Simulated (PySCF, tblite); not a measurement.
# C₆H₅NO: diradical character, part 3 of 4

tblite 0.8.0 and PySCF 2.14.0. Atoms count from 0.

### Step 14. Diradical character: CASSCF and SC-NEVPT2/def2-SVP (8,8), geometry of multiplicity 1

Job settings and geometry (Å):

```
{"job": {"kind": "cas", "basis": "def2-SVP", "active": "natural", "max": 8}, "charge": 0, "high_spin_multiplicity": 3}
N     -2.917123     0.603570     0.011250
C     -1.648210     0.314460     0.006821
C     -0.642609     1.347296    -0.062206
C      0.695886     1.026585    -0.066792
C      1.115315    -0.316676    -0.004215
O      2.410113    -0.672097    -0.007689
C      0.154727    -1.347724     0.064946
C     -1.185924    -1.053517     0.070928
H     -0.972552     2.386028    -0.111203
H      1.445573     1.822787    -0.120225
H      2.963373     0.115641    -0.055434
H      0.507306    -2.380052     0.113697
H     -1.934752    -1.845229     0.124565
```

Level: CASSCF and SC-NEVPT2/def2-SVP spin states, gas phase.

The log of the run:

```text
start orbitals: natural orbitals of the high-spin HF determinant (converged)
active space: 8 electrons in 8 orbitals, 24 closed; orbitals optimised for multiplicities 3 1
macro   0  E = -359.1591748634  dE =  0.000e+00  |g| = 6.976e-02
macro   1  E = -359.1605655645  dE = -1.391e-03  |g| = 2.079e-02
macro   2  E = -359.1607111635  dE = -1.456e-04  |g| = 6.242e-03
macro   3  E = -359.1607163402  dE = -5.177e-06  |g| = 2.268e-03
macro   4  E = -359.1607169966  dE = -6.563e-07  |g| = 6.800e-04
macro   5  E = -359.1607170344  dE = -3.782e-08  |g| = 2.766e-04
CASSCF converged, mean energy = -359.1607170344
2S+1 = 3  root 0  E(CAS) = -359.17538341  E(NEVPT2) = -360.16609378  occupations 1.953 1.894 1.887 1.002 1.000 0.114 0.108 0.043
2S+1 = 3  root 1  E(CAS) = -359.05081385  occupations 1.913 1.871 1.378 1.148 1.000 0.489 0.129 0.072
2S+1 = 1  root 0  E(CAS) = -359.14605066  E(NEVPT2) = -360.13586038  occupations 1.946 1.900 1.888 1.007 1.000 0.114 0.098 0.048
2S+1 = 1  root 1  E(CAS) = -359.10145268  occupations 1.959 1.908 1.901 1.628 0.405 0.092 0.073 0.032
2S+1 = 1  root 2  E(CAS) = -359.04747334  occupations 1.918 1.877 1.377 1.150 1.000 0.490 0.119 0.069
D(spin-spin) = 0.9477 cm-1, E/D = 0.013
D(spin-orbit) = 0.0163 cm-1, D(total) = 0.9640 cm-1, E/D = 0.013
```

It took 11 s on 1 thread of Arm Neoverse N1, shared host; peak memory 0.63 GiB.

Key values:

```
                   quantity          value
                 J (CASSCF)      3219 cm⁻¹
                 J (NEVPT2)      3318 cm⁻¹
low less high spin (NEVPT2)  19.0 kcal/mol
         diradical index y0           1.00
               zero-field D     0.964 cm⁻¹
```

### Step 15. Diradical character: CASSCF and SC-NEVPT2/def2-SVP (8,8), geometry of multiplicity 1

Settings changed since step 14:

```diff
@@ -1,2 +1,2 @@
-{"job": {"kind": "cas", "basis": "def2-SVP", "active": "natural", "max": 8}, "charge": 0, "high_spin_multiplicity": 3}
+{"job": {"kind": "cas", "basis": "def2-SVP", "active": "natural", "max": 8, "thr": 0.006, "orbitals": "low"}, "charge": 0, "high_spin_multiplicity": 3}
 N     -2.917123     0.603570     0.011250
```

Level: CASSCF and SC-NEVPT2/def2-SVP spin states, gas phase.

The log of the run:

```text
start orbitals: natural orbitals of the high-spin HF determinant (converged)
active space: 8 electrons in 8 orbitals, 24 closed; orbitals optimised for multiplicities 1
macro   0  E = -359.1437855952  dE =  0.000e+00  |g| = 1.028e-01
macro   1  E = -359.1461682272  dE = -2.383e-03  |g| = 2.722e-02
macro   2  E = -359.1463880674  dE = -2.198e-04  |g| = 7.975e-03
macro   3  E = -359.1463970704  dE = -9.003e-06  |g| = 3.222e-03
macro   4  E = -359.1463981809  dE = -1.111e-06  |g| = 9.398e-04
macro   5  E = -359.1463982625  dE = -8.161e-08  |g| = 3.526e-04
macro   6  E = -359.1463982728  dE = -1.031e-08  |g| = 6.110e-05
CASSCF converged, mean energy = -359.1463982728
2S+1 = 3  root 0  E(CAS) = -359.17427017  E(NEVPT2) = -360.16601917  occupations 1.952 1.894 1.887 1.002 1.000 0.113 0.108 0.043
2S+1 = 3  root 1  E(CAS) = -359.05063313  occupations 1.917 1.869 1.375 1.157 1.000 0.486 0.127 0.070
2S+1 = 1  root 0  E(CAS) = -359.14639827  E(NEVPT2) = -360.13585718  occupations 1.945 1.902 1.888 1.007 1.000 0.114 0.096 0.048
2S+1 = 1  root 1  E(CAS) = -359.10056460  occupations 1.959 1.909 1.899 1.679 0.360 0.091 0.071 0.032
2S+1 = 1  root 2  E(CAS) = -359.04747981  occupations 1.919 1.879 1.372 1.162 1.000 0.484 0.116 0.069
D(spin-spin) = 0.9150 cm-1, E/D = 0.020
D(spin-orbit) = 0.0192 cm-1, D(total) = 0.9343 cm-1, E/D = 0.019
```

It took 11 s on 1 thread of Arm Neoverse N1, shared host; peak memory 0.63 GiB.

J and the spin gap of this run are not to be taken as properties: the orbitals were optimised for multiplicity 1 alone, so the other state lies too high.

### Step 16. Diradical character: HF/def2-SVP, geometry of multiplicity 1

Settings changed since step 15:

```diff
@@ -1,2 +1,2 @@
-{"job": {"kind": "cas", "basis": "def2-SVP", "active": "natural", "max": 8, "thr": 0.006, "orbitals": "low"}, "charge": 0, "high_spin_multiplicity": 3}
+{"job": {"kind": "bs", "xc": "HF", "basis": "def2-SVP", "rks": true, "grid": 1}, "charge": 0, "high_spin_multiplicity": 3}
 N     -2.917123     0.603570     0.011250
```

With the program's defaults for keys left out, this is: HF/def2-SVP high-spin, broken-symmetry and restricted single points, gas phase.

The log of the run:

```text
high-spin state, multiplicity 3
final grid: 116312 points
cycle   1  E = -358.8900390533  dE =  2.093e+00  |g| = 5.178e-01  |ddm| = 3.020e+00
cycle   2  E = -359.0424630607  dE = -1.524e-01  |g| = 3.109e-01  |ddm| = 8.614e-01
cycle   3  E = -359.0928718777  dE = -5.041e-02  |g| = 9.649e-02  |ddm| = 4.720e-01
cycle   4  E = -359.1083538120  dE = -1.548e-02  |g| = 5.216e-02  |ddm| = 2.085e-01
cycle   5  E = -359.1159925299  dE = -7.639e-03  |g| = 3.719e-02  |ddm| = 1.333e-01
cycle   6  E = -359.1225624478  dE = -6.570e-03  |g| = 2.197e-02  |ddm| = 1.651e-01
cycle   7  E = -359.1246863645  dE = -2.124e-03  |g| = 1.528e-02  |ddm| = 9.060e-02
cycle   8  E = -359.1258713709  dE = -1.185e-03  |g| = 8.831e-03  |ddm| = 7.926e-02
cycle   9  E = -359.1263515166  dE = -4.801e-04  |g| = 2.781e-03  |ddm| = 7.491e-02
cycle  10  E = -359.1263721988  dE = -2.068e-05  |g| = 1.341e-03  |ddm| = 8.794e-03
cycle  11  E = -359.1263770167  dE = -4.818e-06  |g| = 5.795e-04  |ddm| = 5.114e-03
cycle  12  E = -359.1263779087  dE = -8.920e-07  |g| = 2.288e-04  |ddm| = 3.141e-03
cycle  13  E = -359.1263780219  dE = -1.132e-07  |g| = 9.029e-05  |ddm| = 7.972e-04
cycle  14  E = -359.1263780374  dE = -1.550e-08  |g| = 3.552e-05  |ddm| = 2.743e-04
cycle  15  E = -359.1263780407  dE = -3.309e-09  |g| = 1.487e-05  |ddm| = 1.621e-04
converged SCF energy = -359.1263780407

broken-symmetry state, M_S = 0, start: spins of the second site flipped
final grid: 53744 points
cycle   1  E = -359.0766653609  dE = -1.901e-02  |g| = 5.827e-02  |ddm| = 2.142e-01
cycle   2  E = -359.0830029874  dE = -6.338e-03  |g| = 4.103e-02  |ddm| = 1.082e-01
cycle   3  E = -359.0885459613  dE = -5.543e-03  |g| = 3.232e-02  |ddm| = 1.130e-01
cycle   4  E = -359.0928337836  dE = -4.288e-03  |g| = 2.614e-02  |ddm| = 1.102e-01
cycle   5  E = -359.0973857768  dE = -4.552e-03  |g| = 1.575e-02  |ddm| = 1.693e-01
cycle   6  E = -359.0988737642  dE = -1.488e-03  |g| = 8.292e-03  |ddm| = 1.014e-01
cycle   7  E = -359.0992111904  dE = -3.374e-04  |g| = 3.016e-03  |ddm| = 5.684e-02
cycle   8  E = -359.0992404192  dE = -2.923e-05  |g| = 1.607e-03  |ddm| = 1.536e-02
cycle   9  E = -359.0992456803  dE = -5.261e-06  |g| = 6.093e-04  |ddm| = 4.253e-03
cycle  10  E = -359.0992469954  dE = -1.315e-06  |g| = 2.914e-04  |ddm| = 2.374e-03
cycle  11  E = -359.0992473138  dE = -3.184e-07  |g| = 1.327e-04  |ddm| = 1.572e-03
cycle  12  E = -359.0992473680  dE = -5.418e-08  |g| = 9.520e-05  |ddm| = 5.156e-04
cycle  13  E = -359.0992474063  dE = -3.829e-08  |g| = 6.819e-05  |ddm| = 3.828e-04
cycle  14  E = -359.0992474282  dE = -2.192e-08  |g| = 5.724e-05  |ddm| = 2.434e-04
cycle  15  E = -359.0992474490  dE = -2.084e-08  |g| = 4.881e-05  |ddm| = 2.641e-04
cycle  16  E = -359.0992474725  dE = -2.345e-08  |g| = 3.828e-05  |ddm| = 3.606e-04
cycle  17  E = -359.0992474979  dE = -2.542e-08  |g| = 1.999e-05  |ddm| = 6.176e-04
cycle  18  E = -359.0992475038  dE = -5.852e-09  |g| = 7.865e-06  |ddm| = 3.541e-04
converged SCF energy = -359.0992475038

<S^2> high spin = 2.6410, broken symmetry = 1.5487
E(HS) - E(BS) = -5954.46 cm-1
J_noodleman = 5954.46 cm-1
J_unprojected = 2977.23 cm-1
J_yamaguchi = 5451.02 cm-1

restricted closed-shell singlet
final grid: 53744 points
cycle   1  E = -359.0103293725  dE = -3.074e-02  |g| = 2.926e-01  |ddm| = 1.106e+00
cycle   2  E = -359.0221818823  dE = -1.185e-02  |g| = 2.038e-01  |ddm| = 6.454e-01
cycle   3  E = -359.0329457549  dE = -1.076e-02  |g| = 2.074e-02  |ddm| = 2.528e-01
cycle   4  E = -359.0333379263  dE = -3.922e-04  |g| = 9.261e-03  |ddm| = 5.203e-02
cycle   5  E = -359.0334222013  dE = -8.428e-05  |g| = 4.024e-03  |ddm| = 2.376e-02
cycle   6  E = -359.0334385144  dE = -1.631e-05  |g| = 1.554e-03  |ddm| = 1.202e-02
cycle   7  E = -359.0334407615  dE = -2.247e-06  |g| = 7.003e-04  |ddm| = 4.383e-03
cycle   8  E = -359.0334412360  dE = -4.745e-07  |g| = 2.500e-04  |ddm| = 2.621e-03
cycle   9  E = -359.0334412953  dE = -5.932e-08  |g| = 8.701e-05  |ddm| = 9.309e-04
cycle  10  E = -359.0334413016  dE = -6.279e-09  |g| = 2.918e-05  |ddm| = 3.561e-04
converged SCF energy = -359.0334413016
```

Wall time 10 s (1 thread of Arm Neoverse N1, shared host); peak memory 0.63 GiB.

The high-spin determinant is itself spin-contaminated (⟨S²⟩ 2.64 against 2.00), which the projection doesn't allow for.

Key values:

```csv
quantity,value
J (Yamaguchi),5451 cm⁻¹
"low less high spin, projected",41.2 kcal/mol
closed shell less high spin (no spin gap: the broken-symmetry state lies far lower),58.3 kcal/mol
```

### Step 17. Diradical character: BHandHLYP/def2-SVP, geometry of multiplicity 1

Settings changed since step 16:

```diff
@@ -1,2 +1,2 @@
-{"job": {"kind": "bs", "xc": "HF", "basis": "def2-SVP", "rks": true, "grid": 1}, "charge": 0, "high_spin_multiplicity": 3}
+{"job": {"kind": "bs", "xc": "BHandHLYP", "basis": "def2-SVP", "rks": true, "grid": 1}, "charge": 0, "high_spin_multiplicity": 3}
 N     -2.917123     0.603570     0.011250
```

Level: BHandHLYP/def2-SVP high-spin, broken-symmetry and restricted single points, gas phase.

The log of the run:

```text
high-spin state, multiplicity 3
final grid: 53744 points
cycle   1  E = -361.0499371785  dE = -2.218e-02  |g| = 5.655e-02  |ddm| = 6.968e-01
cycle   2  E = -361.0543685046  dE = -4.431e-03  |g| = 3.722e-02  |ddm| = 1.358e-01
cycle   3  E = -361.0559558018  dE = -1.587e-03  |g| = 2.048e-02  |ddm| = 6.023e-02
cycle   4  E = -361.0574194296  dE = -1.464e-03  |g| = 1.414e-02  |ddm| = 7.875e-02
cycle   5  E = -361.0578945351  dE = -4.751e-04  |g| = 4.748e-03  |ddm| = 4.841e-02
cycle   6  E = -361.0580006127  dE = -1.061e-04  |g| = 2.180e-03  |ddm| = 2.700e-02
cycle   7  E = -361.0580170794  dE = -1.647e-05  |g| = 1.347e-03  |ddm| = 9.507e-03
cycle   8  E = -361.0580216839  dE = -4.605e-06  |g| = 6.831e-04  |ddm| = 5.032e-03
cycle   9  E = -361.0580227890  dE = -1.105e-06  |g| = 1.764e-04  |ddm| = 2.817e-03
cycle  10  E = -361.0580228538  dE = -6.480e-08  |g| = 1.381e-04  |ddm| = 5.905e-04
cycle  11  E = -361.0580228741  dE = -2.028e-08  |g| = 4.272e-05  |ddm| = 2.613e-04
cycle  12  E = -361.0580228794  dE = -5.352e-09  |g| = 1.980e-05  |ddm| = 1.760e-04
converged SCF energy = -361.0580228794

broken-symmetry state, M_S = 0, start: spins of the second site flipped
final grid: 53744 points
cycle   1  E = -361.0397956087  dE = -7.720e-03  |g| = 2.730e-02  |ddm| = 1.562e-01
cycle   2  E = -361.0415242637  dE = -1.729e-03  |g| = 1.829e-02  |ddm| = 7.099e-02
cycle   3  E = -361.0422866935  dE = -7.624e-04  |g| = 1.538e-02  |ddm| = 4.563e-02
cycle   4  E = -361.0429509734  dE = -6.643e-04  |g| = 7.480e-03  |ddm| = 5.119e-02
cycle   5  E = -361.0432385309  dE = -2.876e-04  |g| = 4.029e-03  |ddm| = 4.518e-02
cycle   6  E = -361.0432816492  dE = -4.312e-05  |g| = 1.875e-03  |ddm| = 1.551e-02
cycle   7  E = -361.0432930609  dE = -1.141e-05  |g| = 1.105e-03  |ddm| = 7.842e-03
cycle   8  E = -361.0432960492  dE = -2.988e-06  |g| = 4.561e-04  |ddm| = 4.098e-03
cycle   9  E = -361.0432966571  dE = -6.079e-07  |g| = 2.695e-04  |ddm| = 1.729e-03
cycle  10  E = -361.0432968661  dE = -2.089e-07  |g| = 2.011e-04  |ddm| = 7.574e-04
cycle  11  E = -361.0432971032  dE = -2.371e-07  |g| = 1.604e-04  |ddm| = 1.023e-03
cycle  12  E = -361.0432972437  dE = -1.405e-07  |g| = 1.418e-04  |ddm| = 6.974e-04
cycle  13  E = -361.0432975615  dE = -3.177e-07  |g| = 1.084e-04  |ddm| = 2.000e-03
cycle  14  E = -361.0432977557  dE = -1.942e-07  |g| = 6.745e-05  |ddm| = 1.902e-03
cycle  15  E = -361.0432978210  dE = -6.534e-08  |g| = 4.578e-05  |ddm| = 1.154e-03
cycle  16  E = -361.0432978442  dE = -2.318e-08  |g| = 2.985e-05  |ddm| = 7.334e-04
cycle  17  E = -361.0432978493  dE = -5.040e-09  |g| = 1.645e-05  |ddm| = 3.381e-04
converged SCF energy = -361.0432978493

<S^2> high spin = 2.1397, broken symmetry = 1.1053
E(HS) - E(BS) = -3231.77 cm-1
J_noodleman = 3231.77 cm-1
J_unprojected = 1615.89 cm-1
J_yamaguchi = 3124.50 cm-1

restricted closed-shell singlet
final grid: 53744 points
cycle   1  E = -360.9332885227  dE =  2.967e-02  |g| = 5.026e-01  |ddm| = 1.744e+00
cycle   2  E = -360.8179103837  dE =  1.154e-01  |g| = 8.351e-01  |ddm| = 1.835e+00
cycle   3  E = -361.0031964708  dE = -1.853e-01  |g| = 4.126e-02  |ddm| = 1.002e+00
cycle   4  E = -361.0035253057  dE = -3.288e-04  |g| = 2.174e-02  |ddm| = 7.580e-02
cycle   5  E = -361.0036693006  dE = -1.440e-04  |g| = 4.234e-03  |ddm| = 2.820e-02
cycle   6  E = -361.0036748590  dE = -5.558e-06  |g| = 2.398e-03  |ddm| = 7.160e-03
cycle   7  E = -361.0036766966  dE = -1.838e-06  |g| = 3.818e-04  |ddm| = 4.694e-03
cycle   8  E = -361.0036767394  dE = -4.283e-08  |g| = 1.299e-04  |ddm| = 6.029e-04
cycle   9  E = -361.0036767469  dE = -7.493e-09  |g| = 4.323e-05  |ddm| = 2.268e-04
converged SCF energy = -361.0036767469
```

Wall time 34 s (1 thread of Arm Neoverse N1, shared host); peak memory 0.63 GiB.

Key values:

| quantity | value |
| --- | --- |
| J (Yamaguchi) | 3125 cm⁻¹ |
| low less high spin, projected | 19.1 kcal/mol |
| closed shell less high spin (no spin gap: the broken-symmetry state lies far lower) | 34.1 kcal/mol |

### Step 18. Diradical character: LC-wPBE/def2-SVP, geometry of multiplicity 1

Settings changed since step 17:

```diff
@@ -1,2 +1,2 @@
-{"job": {"kind": "bs", "xc": "BHandHLYP", "basis": "def2-SVP", "rks": true, "grid": 1}, "charge": 0, "high_spin_multiplicity": 3}
+{"job": {"kind": "bs", "xc": "LC-wPBE", "basis": "def2-SVP", "rks": true, "grid": 1}, "charge": 0, "high_spin_multiplicity": 3}
 N     -2.917123     0.603570     0.011250
```

Level: LC-wPBE/def2-SVP high-spin, broken-symmetry and restricted single points, gas phase.

The log of the run:

```text
high-spin state, multiplicity 3
final grid: 53744 points
cycle   1  E = -361.0030044425  dE = -3.782e-02  |g| = 6.750e-02  |ddm| = 6.729e-01
cycle   2  E = -361.0084922922  dE = -5.488e-03  |g| = 4.128e-02  |ddm| = 1.441e-01
cycle   3  E = -361.0104511227  dE = -1.959e-03  |g| = 2.514e-02  |ddm| = 6.388e-02
cycle   4  E = -361.0122284801  dE = -1.777e-03  |g| = 1.538e-02  |ddm| = 7.343e-02
cycle   5  E = -361.0129736377  dE = -7.452e-04  |g| = 7.412e-03  |ddm| = 5.263e-02
cycle   6  E = -361.0132587383  dE = -2.851e-04  |g| = 3.671e-03  |ddm| = 4.348e-02
cycle   7  E = -361.0132969271  dE = -3.819e-05  |g| = 2.007e-03  |ddm| = 1.202e-02
cycle   8  E = -361.0133169007  dE = -1.997e-05  |g| = 9.275e-04  |ddm| = 1.099e-02
cycle   9  E = -361.0133214124  dE = -4.512e-06  |g| = 4.083e-04  |ddm| = 4.785e-03
cycle  10  E = -361.0133220870  dE = -6.745e-07  |g| = 2.449e-04  |ddm| = 1.762e-03
cycle  11  E = -361.0133223449  dE = -2.579e-07  |g| = 1.204e-04  |ddm| = 9.203e-04
cycle  12  E = -361.0133224118  dE = -6.695e-08  |g| = 5.593e-05  |ddm| = 5.220e-04
cycle  13  E = -361.0133224231  dE = -1.129e-08  |g| = 3.004e-05  |ddm| = 2.288e-04
cycle  14  E = -361.0133224180  dE =  5.081e-09  |g| = 1.471e-05  |ddm| = 1.224e-04
converged SCF energy = -361.0133224180

broken-symmetry state, M_S = 0, start: spins of the second site flipped
final grid: 53744 points
cycle   1  E = -360.9951359004  dE = -6.556e-03  |g| = 2.957e-02  |ddm| = 1.368e-01
cycle   2  E = -360.9971470127  dE = -2.011e-03  |g| = 1.939e-02  |ddm| = 6.857e-02
cycle   3  E = -360.9983813017  dE = -1.234e-03  |g| = 1.520e-02  |ddm| = 5.660e-02
cycle   4  E = -360.9991471516  dE = -7.658e-04  |g| = 8.469e-03  |ddm| = 5.195e-02
cycle   5  E = -360.9995843820  dE = -4.372e-04  |g| = 3.499e-03  |ddm| = 5.874e-02
cycle   6  E = -360.9996351191  dE = -5.074e-05  |g| = 2.251e-03  |ddm| = 1.522e-02
cycle   7  E = -360.9996578023  dE = -2.268e-05  |g| = 9.812e-04  |ddm| = 1.283e-02
cycle   8  E = -360.9996609319  dE = -3.130e-06  |g| = 5.614e-04  |ddm| = 3.952e-03
cycle   9  E = -360.9996622107  dE = -1.279e-06  |g| = 2.909e-04  |ddm| = 2.702e-03
cycle  10  E = -360.9996625541  dE = -3.434e-07  |g| = 2.234e-04  |ddm| = 1.011e-03
cycle  11  E = -360.9996627825  dE = -2.285e-07  |g| = 1.890e-04  |ddm| = 7.848e-04
cycle  12  E = -360.9996631435  dE = -3.610e-07  |g| = 1.530e-04  |ddm| = 1.467e-03
cycle  13  E = -360.9996633970  dE = -2.535e-07  |g| = 1.169e-04  |ddm| = 1.684e-03
cycle  14  E = -360.9996636084  dE = -2.115e-07  |g| = 7.905e-05  |ddm| = 1.682e-03
cycle  15  E = -360.9996637079  dE = -9.942e-08  |g| = 5.446e-05  |ddm| = 1.291e-03
cycle  16  E = -360.9996637391  dE = -3.127e-08  |g| = 3.402e-05  |ddm| = 7.123e-04
cycle  17  E = -360.9996638083  dE = -6.915e-08  |g| = 2.005e-05  |ddm| = 4.528e-04
cycle  18  E = -360.9996638106  dE = -2.299e-09  |g| = 1.131e-05  |ddm| = 1.854e-04
converged SCF energy = -360.9996638106

<S^2> high spin = 2.1477, broken symmetry = 1.1115
E(HS) - E(BS) = -2997.72 cm-1
J_noodleman = 2997.72 cm-1
J_unprojected = 1498.86 cm-1
J_yamaguchi = 2893.09 cm-1

restricted closed-shell singlet
final grid: 53744 points
cycle   1  E = -360.9047736505  dE =  3.698e-03  |g| = 4.467e-01  |ddm| = 1.513e+00
cycle   2  E = -360.8847776080  dE =  2.000e-02  |g| = 5.391e-01  |ddm| = 1.254e+00
cycle   3  E = -360.9545074777  dE = -6.973e-02  |g| = 2.516e-02  |ddm| = 6.290e-01
cycle   4  E = -360.9546689898  dE = -1.615e-04  |g| = 1.196e-02  |ddm| = 4.632e-02
cycle   5  E = -360.9547253111  dE = -5.632e-05  |g| = 3.334e-03  |ddm| = 2.091e-02
cycle   6  E = -360.9547302174  dE = -4.906e-06  |g| = 1.559e-03  |ddm| = 6.869e-03
cycle   7  E = -360.9547314943  dE = -1.277e-06  |g| = 2.577e-04  |ddm| = 4.568e-03
cycle   8  E = -360.9547315373  dE = -4.294e-08  |g| = 1.389e-04  |ddm| = 6.071e-04
cycle   9  E = -360.9547314360  dE =  1.013e-07  |g| = 6.422e-05  |ddm| = 2.944e-04
cycle  10  E = -360.9547314391  dE = -3.055e-09  |g| = 2.771e-05  |ddm| = 1.624e-04
converged SCF energy = -360.9547314391
```

Wall time 69 s (1 thread of Arm Neoverse N1, shared host); peak memory 0.71 GiB.

From this job:

| quantity | value |
| --- | --- |
| J (Yamaguchi) | 2893 cm⁻¹ |
| low less high spin, projected | 17.8 kcal/mol |
| closed shell less high spin (no spin gap: the broken-symmetry state lies far lower) | 36.8 kcal/mol |

[end of part 3 of 4]
